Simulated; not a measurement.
# FeBiO3: the cost of one run

Method: DFT PBE, scalar-relativistic, plane waves, PAW.

3 further runs of the same task are left out: 3 set aside as unsound or not needed.

## (1) The system as given

The structure is cubic, space group Pm-3m (No. 221). The conventional cell has a = 3.860 Å, b = 3.860 Å, c = 3.860 Å, α = 90.00°, β = 90.00°, γ = 90.00°. Fe (site symmetry m-3m) is surrounded by 6 O at 1.93 Å. Around Bi (site symmetry m-3m) lie 12 O at 2.73 Å. O (site symmetry 4/mmm) has 2 Fe at 1.93 Å and 4 Bi at 2.73 Å as nearest neighbours.

As a file:

```cif
data_structure
_symmetry_space_group_name_H-M 'P 1'
_symmetry_Int_Tables_number 1
_cell_length_a 3.8601
_cell_length_b 3.8601
_cell_length_c 3.8601
_cell_angle_alpha 89.999
_cell_angle_beta 89.999
_cell_angle_gamma 89.999
_cell_volume 57.52
loop_
_atom_site_label
_atom_site_type_symbol
_atom_site_fract_x
_atom_site_fract_y
_atom_site_fract_z
_atom_site_occupancy
Fe1 Fe 0.50000 0.50000 0.50000 1
Bi1 Bi 0.00000 0.00000 0.00000 1
O1 O 0.00000 0.50000 0.50000 1
O2 O 0.50000 0.00000 0.50000 1
O3 O 0.50000 0.50000 0.00000 1
```

It is the result of an earlier relaxation at this level (volume 11.50 Å³/atom; gap on the mesh: none (metal), site moments up to 2.5 μB).

## (2) Electronic structure at the relaxed geometry

input.yaml reads:

```yaml
crystal:
  lattice:
    - [2.72946986, 1.5758601584, 2.2286502099]
    - [-2.72946986, 1.5758601584, 2.2286502099]
    - [0.0, -3.1517203168, 2.2286502099]
  atoms:
    - { symbol: Fe, position: [0.5, 0.5, 0.5], spin: 2.8 }
    - { symbol: Bi, position: [0.0, 0.0, 0.0] }
    - { symbol: O, position: [0.0, 0.5, 0.5] }
    - { symbol: O, position: [0.5, 0.0, 0.5] }
    - { symbol: O, position: [0.5, 0.5, 0.0] }
basis:
  ecutwfc: 420
kpoints:
  mp_grid: { grid: [12, 12, 12] }
  band_path:
    path:
      - [[0.0, 0.0, 0.0], [-7.09e-06, 0.0, -0.5], [-1.418e-05, -0.5, -0.50000709], [0.0, 0.0, 0.0], [0.49998582, -0.5, -0.50000709], [-7.09e-06, 0.0, -0.5]]
      - [[0.49998582, -0.5, -0.50000709], [-1.418e-05, -0.5, -0.50000709]]
    npoints: 14
hamiltonian:
  xc: pbe
scf:
  occupations: { method: gaussian, width: 0.1 }
  n_extra_bands: 12
output:
  forces: true
  stress: true
  eigenvalues: true
  populations: true
  dos: { projected: true, de: 0.02, nscf_kmesh: { grid: [18, 18, 18] } }
  bader: true
  write_density: true
  write_potential: true
  elf: true
  volumetric_format: npy
magnetization:
  spin_polarized: true
checkpoint:
  read: start.run
  write: ck
  compress: false
  write_wavefunctions: false
  write_every: 100000
```

Launch:

```sh
> dft run input.yaml --threads 1 --pin off --max-ram 2560MiB --backend cpu --events-out ev --progress --plain --runs-dir out
```

What time and memory should one allow on 1 thread of AMD EPYC 7R43 (Zen 3), shared host?

About 2.4 min, with a peak of 1.2 GiB.
